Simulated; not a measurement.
# Ti3Hg: one candidate structure, part 3 of 3

Aim: relax Ti3Hg from this start, YCd3 type (Cmcm, No. 63), and see where it ends.

DFT PBE, scalar-relativistic, plane waves, PAW.

## Step 4: The relaxation

The input, input.yaml:

```yaml
crystal:
  lattice:
    - [5.830189919, 0.0, 0.0]
    - [-2.9150949595, 5.0490925788, 0.0]
    - [0.0, 0.0, 4.8423869966]
  atoms:
    - { symbol: Ti, position: [0.8367260628, 0.6734521256, 0.75] }
    - { symbol: Ti, position: [0.1632739372, 0.3265478744, 0.25] }
    - { symbol: Ti, position: [0.3265478744, 0.1632739372, 0.75] }
    - { symbol: Ti, position: [0.6734521256, 0.8367260628, 0.25] }
    - { symbol: Ti, position: [0.1632739372, 0.8367260628, 0.25] }
    - { symbol: Ti, position: [0.8367260628, 0.1632739372, 0.75] }
    - { symbol: Hg, position: [0.3333333333, 0.6666666667, 0.75] }
    - { symbol: Hg, position: [0.6666666667, 0.3333333333, 0.25] }
basis:
  ecutwfc: 420
kpoints:
  mp_grid: { grid: [6, 6, 8] }
hamiltonian:
  xc: pbe
scf:
  occupations: { method: gaussian, width: 0.1 }
output:
  forces: true
  stress: true
  eigenvalues: true
relax:
  adjacent_minimum: "off"
  f_tol: 0.01
  max_steps: 80
  cell: { stress_tol: 0.05 }
```

On the command line:

```bash
> dft run input.yaml --threads 1 --pin off --max-ram 2560MiB --backend cpu --events-out ev --progress --plain --runs-dir out
```

The log of the run:

```text
Warning: RAYON_NUM_THREADS=1 ignored (pool sized by the plan → 1); use --threads N
Engine: dft, aarch64-unknown-linux-gnu
Pseudopotentials: kind: paw
Pseudopotential: Ti, paw, valence charge 12, recommended cutoff 420 eV (normal), Ti.paw
Pseudopotential: Hg, paw, valence charge 20, recommended cutoff 420 eV (normal), Hg.paw
Functional definition: PBE
  parameter kappa = 0.804
  parameter beta = 0.06672455060314922
  exchange = pbe_x(kappa = kappa, mu = beta*pi^2/3)
  correlation = pbe_c(beta = beta)
Crystal: 8 atoms, lattice volume = 142.546 Å³
Basis set: ecut = 420 eV, 2789 PW (Γ), exchange–correlation on 80×80×72 points (8 copies of the dense FFT grid, shifted against one another)
Bands: 68, of which v1, the nominal top of the filled ones, is band 56 counted from 1 (55 counted from 0)
Symmetry: 24 space group operations
Space group: P63/mmc (ITA 194), of the structure as read, at distance tolerance 5.2e-5 Å
k-points: 35 of 288
Non-local potential: Ti, projectors of the file, l = 0: 3, l = 1: 2, l = 2: 3, l = 3: 1
Non-local potential: Hg, projectors of the file, l = 0: 3, l = 1: 2, l = 2: 2, l = 3: 1
PAW form: soft (Blöchl's): semilocal exchange-correlation on the pseudo side does not see the compensation charge
PAW one-centre angular grid: Ti, 590 points (default); XC on 64 Gauss nodes
PAW one-centre angular grid: Hg, 590 points (default); XC on 64 Gauss nodes
Initial density: superposition of atomic densities (neutral atoms: chi_scale 0, normalization atom), corrected by the library's trained network
Initial wavefunctions: pseudopotential atomic-orbital guess
Functional: x = pbe(κ = 0.804, μ = 0.2195149727645171), c = pbe(β = 0.06672455060314922)
SCF iter   1: F=—  HF=-42625.074428 eV  |F-HF|=—  |Δ(HF+E_count)|=         —  Δρ=6.12e-3  dr2=5.74e-2  ethr=1.77e-3  ⟨swp⟩=4.5  Hψ=7588  notcnv=0
preconditioner: auto → Kerker (q_TF=auto, 2.621 Å⁻¹)  [metal: Δε(μ)=0.006 eV  Ē_g=5.379 eV  σ=0.100 eV  W_gap=0.03  n_scr=46 (ndim 8)  ℏωp=21.5 eV  f_vac=0.000  D(μ)=13.99/eV (n_scr^D=186)]
SCF iter   2: F=—  HF=-42625.067871 eV  |F-HF|=—  |Δ(HF+E_count)|=   6.56e-3  Δρ=3.42e-3  dr2=2.56e-2  ethr=5.12e-5  ⟨swp⟩=1.3  Hψ=2789  notcnv=0
SCF iter   3: F=—  HF=-42625.062967 eV  |F-HF|=—  |Δ(HF+E_count)|=   4.90e-3  Δρ=6.43e-4  dr2=1.13e-3  ethr=2.28e-5  ⟨swp⟩=2.0  Hψ=2641  notcnv=0
SCF iter   4: F=—  HF=-42625.062723 eV  |F-HF|=—  |Δ(HF+E_count)|=   2.44e-4  Δρ=1.77e-4  dr2=4.12e-5  ethr=1.01e-6  ⟨swp⟩=2.0  Hψ=3160  notcnv=0
SCF iter   5: F=—  HF=-42625.062668 eV  |F-HF|=—  |Δ(HF+E_count)|=   5.47e-5  Δρ=6.48e-5  dr2=6.09e-6  ethr=3.68e-8  ⟨swp⟩=2.0  Hψ=2653  notcnv=0
SCF iter   6: F=—  HF=-42625.062667 eV  |F-HF|=—  |Δ(HF+E_count)|=   1.08e-6  Δρ=1.15e-5  dr2=1.99e-7  ethr=5.43e-9  ⟨swp⟩=2.0  Hψ=2624  notcnv=0
SCF iter   7: F=-42625.062667 eV  HF=-42625.062667 eV  |F-HF|=2.04e-9  |Δ(HF+E_count)|=   2.28e-8  Δρ=2.51e-6  dr2=5.80e-9  ethr=8.93e-11  ⟨swp⟩=9.2  Hψ=8724  notcnv=0
SCF 1 converged in 7 iterations: F = -42625.062667 eV  dr2 = 5.80e-9
relax step   1: F+E_penalty+E_count = -42625.06266703 eV  Δ(F+E_penalty+E_count) = +0.000e0 eV  max|allowed force component| = 1.495e-1 eV/Å  Δτ_max = 0.0000 Å  P = +0.195 GPa  Ω = 142.546 Å³  (7 SCF iters, dr2 threshold 1.00e-7 eV, accepted)
Crystal: 8 atoms, lattice volume = 142.732 Å³
Initial density: handed on by an earlier stage of this run
Initial wavefunctions: those handed on with the density
iter 1 solved again at ethr=1.05e-4 eV; its pass at ethr=3.10e-3 eV (dr2=1.17e-1 eV) is discarded
SCF iter   1: F=—  HF=-42625.099895 eV  |F-HF|=—  |Δ(HF+E_count)|=         —  Δρ=4.94e-3  dr2=1.19e-1  ethr=1.05e-4  ⟨swp⟩=1.1  Hψ=9442  notcnv=0
preconditioner: auto → Kerker (q_TF=auto, 2.620 Å⁻¹)  [metal: Δε(μ)=0.008 eV  Ē_g=5.403 eV  σ=0.100 eV  W_gap=0.04  n_scr=46 (ndim 8)  ℏωp=21.5 eV  f_vac=0.000  D(μ)=13.46/eV (n_scr^D=162)]
SCF iter   2: F=—  HF=-42625.083937 eV  |F-HF|=—  |Δ(HF+E_count)|=   1.60e-2  Δρ=3.07e-3  dr2=5.50e-2  ethr=1.05e-4  ⟨swp⟩=1.2  Hψ=2386  notcnv=0
SCF iter   3: F=—  HF=-42625.070968 eV  |F-HF|=—  |Δ(HF+E_count)|=   1.30e-2  Δρ=4.40e-4  dr2=2.97e-4  ethr=4.91e-5  ⟨swp⟩=2.0  Hψ=2896  notcnv=0
SCF iter   4: F=—  HF=-42625.070903 eV  |F-HF|=—  |Δ(HF+E_count)|=   6.56e-5  Δρ=1.78e-4  dr2=6.54e-5  ethr=2.65e-7  ⟨swp⟩=2.0  Hψ=3234  notcnv=0
SCF iter   5: F=—  HF=-42625.070887 eV  |F-HF|=—  |Δ(HF+E_count)|=   1.57e-5  Δρ=3.87e-5  dr2=3.22e-6  ethr=5.84e-8  ⟨swp⟩=2.0  Hψ=2802  notcnv=0
SCF iter   6: F=-42625.070886 eV  HF=-42625.070886 eV  |F-HF|=1.65e-7  |Δ(HF+E_count)|=   5.07e-7  Δρ=1.13e-5  dr2=2.15e-7  ethr=7.14e-10  ⟨swp⟩=7.9  Hψ=9385  notcnv=0
SCF 2 converged in 6 iterations: F = -42625.070886 eV  dr2 = 2.15e-7
relax step   2: F+E_penalty+E_count = -42625.07088619 eV  Δ(F+E_penalty+E_count) = -8.219e-3 eV  max|allowed force component| = 5.238e-2 eV/Å  Δτ_max = 0.0287 Å  P = -0.112 GPa  Ω = 142.732 Å³  energy of the carried Pulay correction = -3.358e-5 eV  (6 SCF iters, dr2 threshold 8.00e-7 eV, accepted)
Crystal: 8 atoms, lattice volume = 142.581 Å³
iter 1 solved again at ethr=7.80e-6 eV; its pass at ethr=3.10e-3 eV (dr2=8.74e-3 eV) is discarded
SCF iter   1: F=—  HF=-42625.074292 eV  |F-HF|=—  |Δ(HF+E_count)|=         —  Δρ=1.32e-3  dr2=8.52e-3  ethr=7.80e-6  ⟨swp⟩=1.2  Hψ=8522  notcnv=0
preconditioner: auto → Kerker (q_TF=auto, 2.621 Å⁻¹)  [metal: Δε(μ)=0.007 eV  Ē_g=5.367 eV  σ=0.100 eV  W_gap=0.04  n_scr=46 (ndim 8)  ℏωp=21.5 eV  f_vac=0.000  D(μ)=13.90/eV (n_scr^D=186)]
SCF iter   2: F=—  HF=-42625.073187 eV  |F-HF|=—  |Δ(HF+E_count)|=   1.11e-3  Δρ=8.10e-4  dr2=3.86e-3  ethr=7.61e-6  ⟨swp⟩=1.2  Hψ=2386  notcnv=0
SCF iter   3: F=—  HF=-42625.072289 eV  |F-HF|=—  |Δ(HF+E_count)|=   8.98e-4  Δρ=1.12e-4  dr2=2.25e-5  ethr=3.45e-6  ⟨swp⟩=2.0  Hψ=2897  notcnv=0
SCF iter   4: F=—  HF=-42625.072209 eV  |F-HF|=—  |Δ(HF+E_count)|=   7.93e-5  Δρ=4.87e-5  dr2=4.40e-6  ethr=2.01e-8  ⟨swp⟩=2.1  Hψ=3015  notcnv=0
SCF iter   5: F=—  HF=-42625.072208 eV  |F-HF|=—  |Δ(HF+E_count)|=   9.90e-7  Δρ=1.10e-5  dr2=2.60e-7  ethr=3.93e-9  ⟨swp⟩=2.0  Hψ=2810  notcnv=0
SCF iter   6: F=-42625.072208 eV  HF=-42625.072208 eV  |F-HF|=1.06e-8  |Δ(HF+E_count)|=   4.31e-8  Δρ=3.27e-6  dr2=1.42e-8  ethr=1.53e-10  ⟨swp⟩=6.3  Hψ=8414  notcnv=0
SCF 3 converged in 6 iterations: F = -42625.072208 eV  dr2 = 1.42e-8
relax step   3: F+E_penalty+E_count = -42625.07220843 eV  Δ(F+E_penalty+E_count) = -1.322e-3 eV  max|allowed force component| = 2.381e-3 eV/Å  Δτ_max = 0.0073 Å  P = +0.034 GPa  Ω = 142.581 Å³  energy of the carried Pulay correction = -6.265e-6 eV  (6 SCF iters, dr2 threshold 1.71e-7 eV, accepted)
Initial wavefunctions: pseudopotential atomic-orbital guess (no wavefunctions were taken with the density)
iter 1 solved again at ethr=3.19e-7 eV; its pass at ethr=3.10e-3 eV (dr2=3.58e-4 eV) is discarded
SCF iter   1: F=—  HF=-42625.072274 eV  |F-HF|=—  |Δ(HF+E_count)|=         —  Δρ=4.41e-5  dr2=7.10e-8  ethr=3.19e-7  ⟨swp⟩=3.0  Hψ=13113  notcnv=0
eigensolver tolerance schedule: the retry pair's looser diagonalisation over-reported the residual by 5040.72 of it (diagonalisation noise at 1.08 of the residual, at the tolerance the schedule requests for it); recorded, not acted on — ethr = c·dr2/N_el stays at c = 1.0e-1
preconditioner: auto → Kerker (q_TF=auto, 2.621 Å⁻¹)  [metal: Δε(μ)=0.003 eV  Ē_g=5.378 eV  σ=0.100 eV  W_gap=0.01  n_scr=46 (ndim 8)  ℏωp=21.5 eV  f_vac=0.000  D(μ)=13.85/eV (n_scr^D=186)]
SCF iter   2: F=—  HF=-42625.072213 eV  |F-HF|=—  |Δ(HF+E_count)|=   6.14e-5  Δρ=2.24e-5  dr2=1.95e-8  ethr=6.34e-11  ⟨swp⟩=3.0  Hψ=4347  notcnv=0
SCF iter   3: F=—  HF=-42625.072214 eV  |F-HF|=—  |Δ(HF+E_count)|=   1.79e-6  Δρ=8.39e-7  dr2=4.41e-10  ethr=1.74e-11  ⟨swp⟩=1.4  Hψ=2405  notcnv=0
iter 4 did not close the SCF: its close was put off for the readings that it lacked (scf_convergence_deferred on its scf_iter line)
SCF iter   4: F=-42625.072214 eV  HF=-42625.072214 eV  |F-HF|=1.46e-11  |Δ(HF+E_count)|=   1.34e-9  Δρ=2.42e-7  dr2=6.76e-11  ethr=1.00e-12  ⟨swp⟩=2.0  Hψ=2937  notcnv=0
iter 5 did not close the SCF: its close was put off for the readings that it lacked (scf_convergence_deferred on its scf_iter line)
SCF iter   5: F=-42625.072214 eV  HF=-42625.072214 eV  |F-HF|=7.28e-12  |Δ(HF+E_count)|=  1.46e-11  Δρ=6.86e-8  dr2=6.14e-12  ethr=1.00e-12  ⟨swp⟩=1.0  Hψ=2380  notcnv=0
iter 6 did not close the SCF: its close was put off for the readings that it lacked (scf_convergence_deferred on its scf_iter line)
SCF iter   6: F=-42625.072214 eV  HF=-42625.072214 eV  |F-HF|=2.18e-11  |Δ(HF+E_count)|=    0.00e0  Δρ=1.27e-8  dr2=2.05e-13  ethr=1.00e-12  ⟨swp⟩=1.0  Hψ=2380  notcnv=0
iter 7 did not close the SCF: its close was put off for the readings that it lacked (scf_convergence_deferred on its scf_iter line)
SCF iter   7: F=-42625.072214 eV  HF=-42625.072214 eV  |F-HF|=0.00e0  |Δ(HF+E_count)|=  1.46e-11  Δρ=2.79e-9  dr2=2.25e-14  ethr=1.00e-12  ⟨swp⟩=1.0  Hψ=2380  notcnv=0
SCF iter   8: F=-42625.072214 eV  HF=-42625.072214 eV  |F-HF|=0.00e0  |Δ(HF+E_count)|=  1.46e-11  Δρ=1.25e-9  dr2=3.01e-15  ethr=1.00e-12  ⟨swp⟩=1.4  Hψ=5047  notcnv=0
SCF 4 converged in 8 iterations: F = -42625.072214 eV  dr2 = 3.01e-15
relax step   4: F+E_penalty+E_count = -42625.07221439 eV  Δ(F+E_penalty+E_count) = -5.962e-6 eV  max|allowed force component| = 2.428e-3 eV/Å  Δτ_max = 0.0000 Å  P = +0.034 GPa  Ω = 142.581 Å³  stress off target by 4.89e-2 GPa  SCF on the basis re-selected at this cell (its energy is not comparable with the rows above)  (8 SCF iters)
basis re-selected at this cell: Δ(F+E_penalty+E_count) = -5.962e-6 eV, ΔP = +0.000 GPa vs the last step (what re-selecting the basis moved, of the pressure what is left beyond the Pulay correction that the steps carried, after the strain that the cell walked since its last selection, with what the two solves' SCF thresholds leave and, on support functions, any second-order correction that the steps lacked; it is no measure of the basis error at this ecutwfc). This SCF's stress stands 4.89e-2 GPa from its target on what of the cell is left free (relax.cell.stress_tol is 5.00e-2 GPa) and its largest allowed force component is 2.43e-3 eV/Å (relax.f_tol is 1.00e-2 eV/Å): within both
SCF converged after 8 iterations
Free energy (F): -42625.072214 eV
Harris-Foulkes:  -42625.072214 eV  (|F-HF|=0.00e0)
Internal energy: -42625.002970 eV  (E = F + TS)
E sigma→0 (E₀):  -42625.037592 eV
Entropy (-TS):   -0.069245 eV (-8.656 meV/atom)
Fermi energy:    14.933806 eV
--- Per-component energies (eV) ---
  E_band       = -1623.228524
  E_kinetic    = 2841.155138
  E_local      = -9702.590974  (includes V_loc(G=0)·N_el)
  E_nonlocal   = 187.283671
  E_hartree    = 4105.665037
  E_xc         = -1029.223342
  E_vxc        = -1261.334498  (∫ρ·V_xc dr)
  E_paw        = -26168.971518  (= ΣΔE_a)
  E_vpaw       = -1899.074471  (= ΣTr[D̂ρ^β])
  E_aug_tail   = 0.002537  (compensation charges beyond the density's cutoff)
  E_ewald      = -12858.323519
  E_smearing   = -0.069245  (= −TS)
  E_closure    = -0.000000  (closes the sum)
  Σ components = -42625.072214   (vs F -42625.072214, Δ=0.00e0)
--- Forces (eV/Å), atoms counted from 1 ---
  atom   1  Ti    -0.00000000     0.00242778     0.00000000
  atom   2  Ti     0.00000000    -0.00242778     0.00000000
  atom   3  Ti    -0.00210252    -0.00121389     0.00000000
  atom   4  Ti     0.00210252     0.00121389     0.00000000
  atom   5  Ti    -0.00210252     0.00121389     0.00000000
  atom   6  Ti     0.00210252    -0.00121389     0.00000000
  atom   7  Hg     0.00000000     0.00000000     0.00000000
  atom   8  Hg     0.00000000     0.00000000     0.00000000
  max |Σ_I F_I| component: 1.86e-17 eV/Å
--- Stress (GPa, compression-positive) ---
        0.026935       0.000000       0.000000
       -0.000000       0.026935       0.000000
        0.000000       0.000000       0.048943
  P = ⅓ Tr σ = 0.0343 GPa (0.343 kbar)
--- Band table (eV; the first three rows and the last of 35) ---
  k-point 0: bands = ["-100.4610", "-100.4610", "-48.8617", "-48.8617", "-48.8613", "-48.8613", "-48.8476", "-48.8472", "-41.8284", "-41.7576", "-41.7503", "-41.7503", "-41.7162", "-41.7162", "-18.2920", "-18.2874", "-18.1963", "-18.1838", "-18.1838", "-18.1446", "-18.1446", "-18.1245", "-18.1245", "-18.0093", "-17.9310", "-17.9310", "-17.8829", "-17.8802", "-17.7991", "-17.7991", "-17.7942", "-17.7942", "6.9626", "7.3440", "7.3886", "7.3886", "7.4315", "7.4315", "7.4572", "7.4572", "7.5463", "7.7940", "7.7940", "9.6741", "12.8391", "12.8973", "13.5006", "13.5006", "13.5864", "13.5864", "13.6488", "14.4229", "14.4229", "14.5270", "14.8383", "14.8896", "14.8896", "14.9317", "15.5193", "15.5193", "15.6404", "15.7330", "15.7330", "17.2404", "17.2404", "17.3198", "17.3198", "17.4488"]
  k-point 1: bands = ["-100.4610", "-100.4610", "-48.8617", "-48.8617", "-48.8613", "-48.8613", "-48.8476", "-48.8472", "-41.8257", "-41.7603", "-41.7490", "-41.7490", "-41.7175", "-41.7175", "-18.2905", "-18.2840", "-18.2078", "-18.2078", "-18.1882", "-18.1566", "-18.1566", "-18.0912", "-18.0912", "-18.0045", "-17.9275", "-17.9275", "-17.8940", "-17.8878", "-17.7991", "-17.7991", "-17.7947", "-17.7947", "7.0646", "7.3565", "7.3590", "7.3590", "7.3854", "7.3854", "7.5350", "7.5350", "7.5606", "7.7805", "7.7805", "9.6120", "12.6572", "13.0175", "13.3340", "13.6065", "13.6065", "13.6127", "13.6127", "14.4485", "14.4485", "14.5865", "14.6749", "14.8546", "14.8546", "15.3003", "15.6071", "15.6071", "15.6830", "15.6830", "15.7161", "17.2314", "17.2314", "17.2381", "17.2381", "17.4698"]
  k-point 2: bands = ["-100.4610", "-100.4610", "-48.8616", "-48.8616", "-48.8614", "-48.8614", "-48.8476", "-48.8473", "-41.8180", "-41.7679", "-41.7454", "-41.7454", "-41.7212", "-41.7212", "-18.2865", "-18.2780", "-18.2346", "-18.2346", "-18.1850", "-18.1850", "-18.1614", "-18.0378", "-18.0378", "-17.9909", "-17.9328", "-17.9231", "-17.9231", "-17.9016", "-17.7993", "-17.7993", "-17.7962", "-17.7962", "7.3014", "7.3014", "7.3161", "7.3710", "7.3710", "7.3899", "7.6100", "7.6100", "7.6405", "7.7495", "7.7495", "9.4179", "12.2899", "12.6151", "13.4810", "13.7063", "13.7063", "13.8907", "13.8907", "14.5228", "14.5228", "14.5723", "14.6482", "14.7530", "14.7530", "15.5521", "15.5521", "15.7824", "15.7850", "15.7850", "15.9386", "17.0860", "17.1018", "17.1018", "17.1797", "17.1797"]
  k-point 34: bands = ["-100.4610", "-100.4610", "-48.8615", "-48.8615", "-48.8615", "-48.8615", "-48.8475", "-48.8475", "-41.7656", "-41.7656", "-41.7605", "-41.7605", "-41.7333", "-41.7333", "-18.2224", "-18.2224", "-18.1860", "-18.1860", "-18.1535", "-18.1535", "-18.0402", "-18.0402", "-18.0016", "-18.0016", "-17.9646", "-17.9646", "-17.9512", "-17.9512", "-17.9121", "-17.9121", "-17.8345", "-17.8345", "7.4955", "7.4955", "7.5040", "7.5040", "7.5807", "7.5807", "7.6186", "7.6186", "7.6444", "7.6444", "9.4027", "9.4027", "11.6084", "11.6084", "12.4128", "12.4128", "13.6212", "13.6212", "14.2946", "14.2946", "14.5447", "14.5447", "14.5499", "14.5499", "15.0217", "15.0217", "15.4232", "15.4232", "16.0043", "16.0043", "16.2400", "16.2400", "16.7644", "16.7644", "16.9186", "16.9186"]
--- Relaxed structure (3 steps of the walk, 3 accepted, 1 SCFs on fresh bases) ---
  F+E_penalty+E_count = -42625.07221439 eV   max|allowed force component| = 2.428e-3 eV/Å   (the final SCF, on the basis selected at the relaxed cell)
  cell:  # Å, volume = 142.5809 Å³
    - [5.824771830213525, 0.0, 0.0]
    - [-2.9123859151067624, 5.0444003762128915, 0.0]
    - [0.0, 0.0, 4.852580922712911]
  atoms:
    - { symbol: Ti, position: [0.834609665842265, 0.6692193316845303, 0.7499999999999999] }
    - { symbol: Ti, position: [0.1653903341577349, 0.3307806683154698, 0.24999999999999997] }
    - { symbol: Ti, position: [0.3307806683154698, 0.1653903341577349, 0.7499999999999999] }
    - { symbol: Ti, position: [0.6692193316845301, 0.8346096658422649, 0.24999999999999997] }
    - { symbol: Ti, position: [0.1653903341577349, 0.8346096658422649, 0.24999999999999997] }
    - { symbol: Ti, position: [0.834609665842265, 0.1653903341577349, 0.7499999999999999] }
    - { symbol: Hg, position: [0.33333333333333326, 0.6666666666666665, 0.7499999999999999] }
    - { symbol: Hg, position: [0.6666666666666666, 0.33333333333333326, 0.24999999999999997] }
```

It took 92 s on 1 thread of Arm Neoverse V1, shared host; peak memory 0.57 GiB.

The steps of the relaxation:

```csv
step,E - E(step 1) (eV/cell),largest force component (eV/Å),pressure (GPa),volume (Å³)
1,0.0000,0.1495,0.20,142.55
2,-0.0082,0.0524,-0.11,142.73
3,-0.0095,0.0024,0.03,142.58
4,-0.0095,0.0024,0.03,142.58
```

Step 1 is the start. Step 4 repeats the geometry before it on a plane-wave basis chosen anew for that cell, so its energy need not be comparable with the rows above.

|  | before | after | change |
| --- | --- | --- | --- |
| a (Å) | 5.830 | 5.825 | -0.1 % |
| b (Å) | 5.830 | 5.825 | -0.1 % |
| c (Å) | 4.842 | 4.853 | +0.2 % |
| volume (Å³/atom) | 17.82 | 17.82 | 0.0 % |
| shortest distance (Å) | 2.856 | 2.890 | +1.2 % |
| space group (0.01 Å) | P6_3/mmc | P6_3/mmc | same |

The run keeps the 24 symmetry operations of the start, so it could not have lowered the symmetry.

## Step 5: Variant: mixing.algorithm broyden, mixing.beta 0.3, chi_scale 0.3

The input, input.yaml:

```yaml
crystal:
  lattice:
    - [5.8247718302, 0.0, 0.0]
    - [-2.9123859151, 5.0444003762, 0.0]
    - [0.0, 0.0, 4.8525809227]
  atoms:
    - { symbol: Ti, position: [0.8346096658, 0.6692193317, 0.75] }
    - { symbol: Ti, position: [0.1653903342, 0.3307806683, 0.25] }
    - { symbol: Ti, position: [0.3307806683, 0.1653903342, 0.75] }
    - { symbol: Ti, position: [0.6692193317, 0.8346096658, 0.25] }
    - { symbol: Ti, position: [0.1653903342, 0.8346096658, 0.25] }
    - { symbol: Ti, position: [0.8346096658, 0.1653903342, 0.75] }
    - { symbol: Hg, position: [0.3333333333, 0.6666666667, 0.75] }
    - { symbol: Hg, position: [0.6666666667, 0.3333333333, 0.25] }
basis:
  ecutwfc: 420
kpoints:
  mp_grid: { grid: [6, 6, 8] }
hamiltonian:
  xc: pbe
scf:
  occupations: { method: gaussian, width: 0.1 }
  mixing: { algorithm: broyden, beta: 0.3 }
  initial_density: { chi_scale: 0.3 }
output:
  forces: true
  eigenvalues: true
  stress: true
```

On the command line:

```bash
> dft run input.yaml --threads 1 --pin off --max-ram 2560MiB --backend cpu --events-out ev --progress --plain --runs-dir out
```

The log of the run, cut to the lines that bear on the results:

```text
Warning: RAYON_NUM_THREADS=1 ignored (pool sized by the plan → 1); use --threads N
[...]
Pseudopotentials: kind: paw
Pseudopotential: Ti, paw, valence charge 12, recommended cutoff 420 eV (normal), Ti.paw
Pseudopotential: Hg, paw, valence charge 20, recommended cutoff 420 eV (normal), Hg.paw
Functional definition: PBE
[...]
Crystal: 8 atoms, lattice volume = 142.581 Å³
[...]
  atom   5  Ti    -0.00211602     0.00122168     0.00000000
  atom   6  Ti     0.00211602    -0.00122168    -0.00000000
  atom   7  Hg     0.00000000     0.00000000    -0.00000000
  atom   8  Hg     0.00000000    -0.00000000     0.00000000
[...]
--- Stress (GPa, compression-positive) ---
        0.027022      -0.000000       0.000000
        0.000000       0.027022      -0.000000
        0.000000      -0.000000       0.048828
  P = ⅓ Tr σ = 0.0343 GPa (0.343 kbar)
--- Band table (eV; the first three rows and the last of 35) ---
[...]
```

Wall time 38 s (1 thread of Arm Neoverse V1, shared host); peak memory 0.53 GiB.

```tsv
run	ending	energy change	pressure (GPa)	gap (eV)	force (eV/Å)	cycles	time
step 4	converged	0	0.0	0.00	0.00	-	92 s
variant	converged	0.0 meV/atom	0.0	0.00	0.00	13	38 s
```

The changed mixing and start doesn't alter the result here (within 0.5 meV/atom).

## Step 6: Results

The summary covers parts 1 to 3. Changes of volume or cell count from the first structure of part 1.

Formation energies count from the elements, computed with the same settings in runs not shown here.

```
                          quantity                                                                       value
                              cell  a = 5.825 Å, b = 5.825 Å, c = 4.853 Å, α = 90.00°, β = 90.00°, γ = 120.00°
                       space group                                                          P6_3/mmc (No. 194)
                            volume                                                               17.82 Å³/atom
                   gap on the mesh                                                                none (metal)
formation energy from the elements                                                              -0.019 eV/atom
```

What this shows: The structure ended in another space group than at the start: Cmcm to P6_3/mmc. With -0.02 eV/atom it lies under the elements, which doesn't yet make it stable against other compounds of them. Spin-orbit coupling is left out for Hg.
